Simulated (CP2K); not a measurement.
# GFN1-xTB run of MoO3 (molybdenum trioxide), part 2 of 2

CP2K 2026.2. Earlier steps stand in the parts before.

### 3 The distorted shape

File run.inp:

```
&GLOBAL
    PROJECT run
    RUN_TYPE ENERGY
    PRINT_LEVEL MEDIUM
&END
&FORCE_EVAL
    METHOD QS
    &DFT
        &QS
            METHOD XTB
            EPS_DEFAULT 1.0E-10
            &XTB
                GFN_TYPE 1
                CHECK_ATOMIC_CHARGES F
            &END
        &END
        &POISSON
            PERIODIC NONE
            POISSON_SOLVER ANALYTIC
        &END
        &SCF
            SCF_GUESS ATOMIC
            EPS_SCF 1.0E-07
            MAX_SCF 40
            &OT
                MINIMIZER CG
                PRECONDITIONER FULL_SINGLE_INVERSE
            &END
            &OUTER_SCF
                EPS_SCF 1.0E-07
                MAX_SCF 10
            &END
        &END
        &PRINT
            &MOMENTS
                PERIODIC F
                REFERENCE COM
                MAX_MOMENT 1
            &END
            &MO_CUBES
                NLUMO 3
                NHOMO -1
                WRITE_CUBE F
            &END
            &HIRSHFELD OFF
            &END
        &END
    &END
    &SUBSYS
        &CELL
            ABC 13.8 11.9 12.4
            PERIODIC NONE
        &END
        &COORD
            SCALED T
            O    0.36264203   0.47862521   0.59814113
            Mo   0.42277971   0.46293613   0.48017339
            O    0.63735797   0.42192941   0.52213952
            O    0.40777246   0.57807059   0.40185887
        &END
    &END
&END
```

The run is started by

```bash
OMP_NUM_THREADS=1 cp2k.psmp -i run.inp -o run.out
```

Log:

```text
CP2K| version string:                                       CP2K version 2026.2
 CP2K| Input file name                                                   run.inp

 GLOBAL| Basis set file name                                           BASIS_SET
 GLOBAL| Potential file name                                           POTENTIAL
 GLOBAL| Coordinate file name                                      __STD_INPUT__
 GLOBAL| Method name                                                        CP2K
 GLOBAL| Project name                                                        run
 GLOBAL| Run type                                                         ENERGY
 GLOBAL| FFT library                                                       FFTW3
 GLOBAL| Diagonalization library                                       ScaLAPACK
 GLOBAL| Global print level                                               MEDIUM
 GLOBAL| Total number of message passing processes                             1
 GLOBAL| Number of threads for this process                                    1
 GLOBAL| CPU model name                                                  UNKNOWN

 CELL| Volume [angstrom^3]:                                          2036.328000
 CELL| Vector a [angstrom]:      13.800     0.000     0.000   |a| =    13.800000
 CELL| Vector b [angstrom]:       0.000    11.900     0.000   |b| =    11.900000
 CELL| Vector c [angstrom]:       0.000     0.000    12.400   |c| =    12.400000
 CELL| Angle (b,c), alpha [degree]:                                    90.000000
 CELL| Angle (a,c), beta  [degree]:                                    90.000000
 CELL| Angle (a,b), gamma [degree]:                                    90.000000
 CELL| Numerically orthorhombic:                                             YES
 CELL| Periodicity                                                          NONE

 GENERATE|  Preliminary Number of Bonds generated:                             0
 GENERATE|  Achieved consistency in connectivity generation.

 xTB| Parameter file                                             xTB1_parameters
 xTB| Basis expansion STO-NG                                                   6
 xTB| Basis expansion STO-NG for Hydrogen                                      4
 xTB| Repulsive pair potential accuracy                               0.1000E-09
 xTB| Repulsive enhancement factor                                      0.000000
 xTB| Halogen interaction potential                                            T
 xTB| Halogen interaction potential cutoff radius                         20.000
 xTB| Nonbonded interactions                                                   F
 xTB| vdW potential type:                                              DFTD3(BJ)
 xTB| D3 Dispersion: Parameter                                         dftd3.dat
 xTB| Huckel constants ks kp kd                        1.850     2.250     2.000
 xTB| Huckel constants ksp k2sh                                  2.080     2.850
 xTB| Mataga-Nishimoto exponent                                            2.000
 xTB| Repulsion potential exponent                                         1.500
 xTB| Coordination number scaling kcn(s) kcn(p) kc     0.006    -0.003    -0.005
 xTB| Electronegativity scaling                                           -0.007
 xTB| Halogen potential scaling kxr kx2                          1.300     0.440
 xTB| SCC mixer:                                                       AUTO
 xTB| tblite accuracy:                                                 1.000E+00
 xTB| tblite SCC mixer damping:                                            0.400
 xTB| tblite SCC mixer iterations:                                           250
 xTB| tblite SCC mixer memory:                                               250
 xTB| tblite SCC mixer solver:                                         GVD
 xTB| tblite SCC mixer omega0:                                         1.000E-02
 xTB| tblite SCC mixer min weight:                                     1.000E+00
 xTB| tblite SCC mixer max weight:                                     1.000E+05
 xTB| tblite SCC mixer weight factor:                                  1.000E-02

 vdW POTENTIAL|                                                   Pair Potential
 vdW POTENTIAL|          DFT-D3 (Version 3.1)
 vdW POTENTIAL|          Potential Form: S. Grimme et al, JCP 132: 154104 (2010)
 vdW POTENTIAL|          BJ Damping: S. Grimme et al, JCC 32: 1456 (2011)
 vdW POTENTIAL|          Cutoff Radius [Bohr]:                             15.00
 vdW POTENTIAL|          s6 Scaling Factor:                               1.0000
 vdW POTENTIAL|          a1 Damping Factor:                               0.6300
 vdW POTENTIAL|          s8 Scaling Factor:                               2.4000
 vdW POTENTIAL|          a2 Damping Factor:                               5.0000
 vdW POTENTIAL|          Cutoff for CN calculation:                   0.1000E-05

 ATOMIC KIND INFORMATION

  1. Atomic kind: O                                     Number of atoms:       3

     Orbital Basis Set                                             Oxygen_STO-6G

       Number of orbital shell sets:                                           2
       Number of orbital shells:                                               2
       Number of primitive Cartesian functions:                               12
       Number of Cartesian basis functions:                                    4
       Number of spherical basis functions:                                    4
       Norm type:                                                              2

[... 96 lines left out ...]
  Step     Update method      Time    Convergence         Total energy    Change
[... 5 lines left out ...]
    40 OT CG       0.11E+00    0.0     0.00005491       -15.9504301555 -6.04E-08

  Leaving inner SCF loop after reaching    40 steps.

  Core Hamiltonian energy:                                    -16.29112799823062
  Repulsive potential energy:                                   0.05206985934069
  Electronic energy:                                            0.28170188072247
  DFTB3 3rd order energy:                                       0.00790392153155
  Dispersion energy:                                           -0.00097781886896
  Correction for halogen bonding:                               0.00000000000000

  Total energy:                                               -15.95043015550487

  outer SCF iter =    1 RMS gradient =   0.55E-04 energy =        -15.9504301555

  ----------------------------------- OT ---------------------------------------
  Minimizer      : CG                  : conjugate gradient
  Preconditioner : FULL_SINGLE_INVERSE : inversion of
                                         H + eS - 2*(Sc)(c^T*H*c+const)(Sc)^T
  Precond_solver : DEFAULT
  Line search    : 2PNT                : 2 energies, one gradient
  stepsize       :    0.08000000                  energy_gap     :    0.08000000
  eps_taylor     :   0.10000E-15                  max_taylor     :             4
  ----------------------------------- OT ---------------------------------------

  Step     Update method      Time    Convergence         Total energy    Change
  ------------------------------------------------------------------------------
     1 OT CG       0.80E-01    0.0     0.00004812       -15.9504301909 -3.54E-08
     - OT LS       0.46E-01    0.0                      -15.9504301968
     2 OT CG       0.46E-01    0.0     0.00002723       -15.9504302043 -1.34E-08
[... 31 lines of this table left out ...]
    18 OT CG       0.56E-01    0.0     0.00000010       -15.9504302331 -1.17E-13

  *** SCF run converged in    18 steps ***

  Core Hamiltonian energy:                                    -16.29119121458078
  Repulsive potential energy:                                   0.05206985934069
  Electronic energy:                                            0.28176209055075
  DFTB3 3rd order energy:                                       0.00790685045105
  Dispersion energy:                                           -0.00097781886896
  Correction for halogen bonding:                               0.00000000000000

  Total energy:                                               -15.95043023310725

  outer SCF iter =    2 RMS gradient =   0.97E-07 energy =        -15.9504302331
  outer SCF loop converged in   2 iterations or  114 steps

 MULLIKEN POPULATION ANALYSIS

  # Atom   Element   Kind        Atomic population                    Net charge
       1     O          1                 6.604586                     -0.604586
       3     O          1                 6.577077                     -0.577077
       4     O          1                 6.604586                     -0.604586
       2     Mo         2                 4.213751                      1.786249
 # Total charge                          24.000000                      0.000000

 TB_DIPOLE| Dipole type                                             non-periodic
 TB_DIPOLE| Ref. Point [Bohr]      11.42946395      10.63486424      11.46427264
 TB_DIPOLE| Moment [a.u.]          -2.04444432      -1.24649632      -1.12925156
 TB_DIPOLE| Moment [Debye]         -5.19645865      -3.16827733      -2.87027089
 TB_DIPOLE| Derivative [a.u.]       0.00000000       0.00000000       0.00000000

 -------------------------------------------------------------------------------
 ----                             MULTIGRID INFO                            ----
 -------------------------------------------------------------------------------
 total grid count     :           930              cutoff [a.u.]            1.00

 PW_GRID| Information for grid number                                          2
 PW_GRID| Cutoff [a.u.]                                                      1.0
 PW_GRID| spherical cutoff:                                                   NO
 PW_GRID|   Bounds   1             -6       5                Points:          12
 PW_GRID|   Bounds   2             -6       5                Points:          12
 PW_GRID|   Bounds   3             -6       5                Points:          12
 PW_GRID| Volume element (a.u.^3)   7.952         Volume (a.u.^3)     13741.8227
 PW_GRID| Grid span                                                    FULLSPACE

 POISSON| Solver                                                        ANALYTIC
 POISSON| Periodicity                                                       NONE

  Eigenvalues of the occupied subspace spin            1
 ---------------------------------------------
      -0.80025626     -0.78461211     -0.65923770     -0.59234101
      -0.57844631     -0.57550378     -0.56910710     -0.56454304
      -0.54334806     -0.46614762     -0.43772147     -0.43531141
 Fermi Energy [eV] :  -11.845426

 ENERGY| Total FORCE_EVAL ( QS ) energy [hartree]            -15.950430233107252

 MEMORY| Estimated peak process memory [MiB]                                 151

 -------------------------------------------------------------------------------
 ----                             MULTIGRID INFO                            ----
 -------------------------------------------------------------------------------
 total grid count     :          2378              cutoff [a.u.]            1.00

 -------------------------------------------------------------------------------
 -                                                                             -
 -                                T I M I N G                                  -
 -                                                                             -
 -------------------------------------------------------------------------------
 SUBROUTINE                       CALLS  ASD         SELF TIME        TOTAL TIME
                                MAXIMUM       AVERAGE  MAXIMUM  AVERAGE  MAXIMUM
 CP2K                                 1  1.0    0.005    0.005    0.608    0.608
 qs_energies                          1  2.0    0.000    0.000    0.527    0.527
 scf_env_do_scf                       1  3.0    0.000    0.000    0.522    0.522
 scf_env_do_scf_inner_loop          114  4.0    0.007    0.007    0.509    0.509
 qs_scf_new_mos                     114  5.0    0.001    0.001    0.469    0.469
 qs_scf_loop_do_ot                  114  6.0    0.000    0.000    0.469    0.469
 ot_scf_mini                        114  7.0    0.001    0.001    0.436    0.436
 dbcsr_multiply_generic            1505  9.8    0.026    0.026    0.402    0.402
 ot_mini                            114  8.0    0.000    0.000    0.206    0.206
 qs_ot_get_derivative                58  9.0    0.000    0.000    0.181    0.181
 make_m2s                          3010 10.8    0.012    0.012    0.164    0.164
 qs_ot_get_p                        116  8.0    0.000    0.000    0.142    0.142
 multiply_cannon                   1505 10.8    0.070    0.070    0.115    0.115
 qs_ot_get_derivative_diag           39 10.0    0.000    0.000    0.110    0.110
 make_images                       3010 11.8    0.032    0.032    0.090    0.090
 -------------------------------------------------------------------------------

 -------------------------------------------------------------------------------
```

It took 0.85 s on 1 thread of Arm Neoverse V1, shared host.

### 4 What came out

The summary covers parts 1 to 2.

At GFN1-xTB:

| quantity | value |
| --- | --- |
| first shape: total energy | -16.21785 Eh |
| first shape: dipole moment (from atomic charges alone) | 5.19 D |
| first shape: HOMO energy | -13.46 eV |
| first shape: dispersion energy | -2.68 kJ/mol |
| distorted shape: total energy | -15.95043 Eh |
| distorted shape: dipole moment (from atomic charges alone) | 6.73 D |
| distorted shape: HOMO energy | -11.85 eV |
| distorted shape: dispersion energy | -2.57 kJ/mol |
| energy change with the Mo2–O3 bond stretched from 1.692 to 3.046 Å | 7.277 eV |

In words: With the Mo2–O3 bond stretched from 1.692 to 3.046 Å the energy rises by 7.28 eV (702 kJ/mol). The first shape isn't relaxed at this level, so the change isn't measured from a minimum. A restricted reference can't describe the breaking bond well at this length. The dipole (first shape) comes from point charges on the atoms alone, without atomic dipoles, so it is partial. The dipole (distorted shape) comes from point charges on the atoms alone, without atomic dipoles, so it is partial.
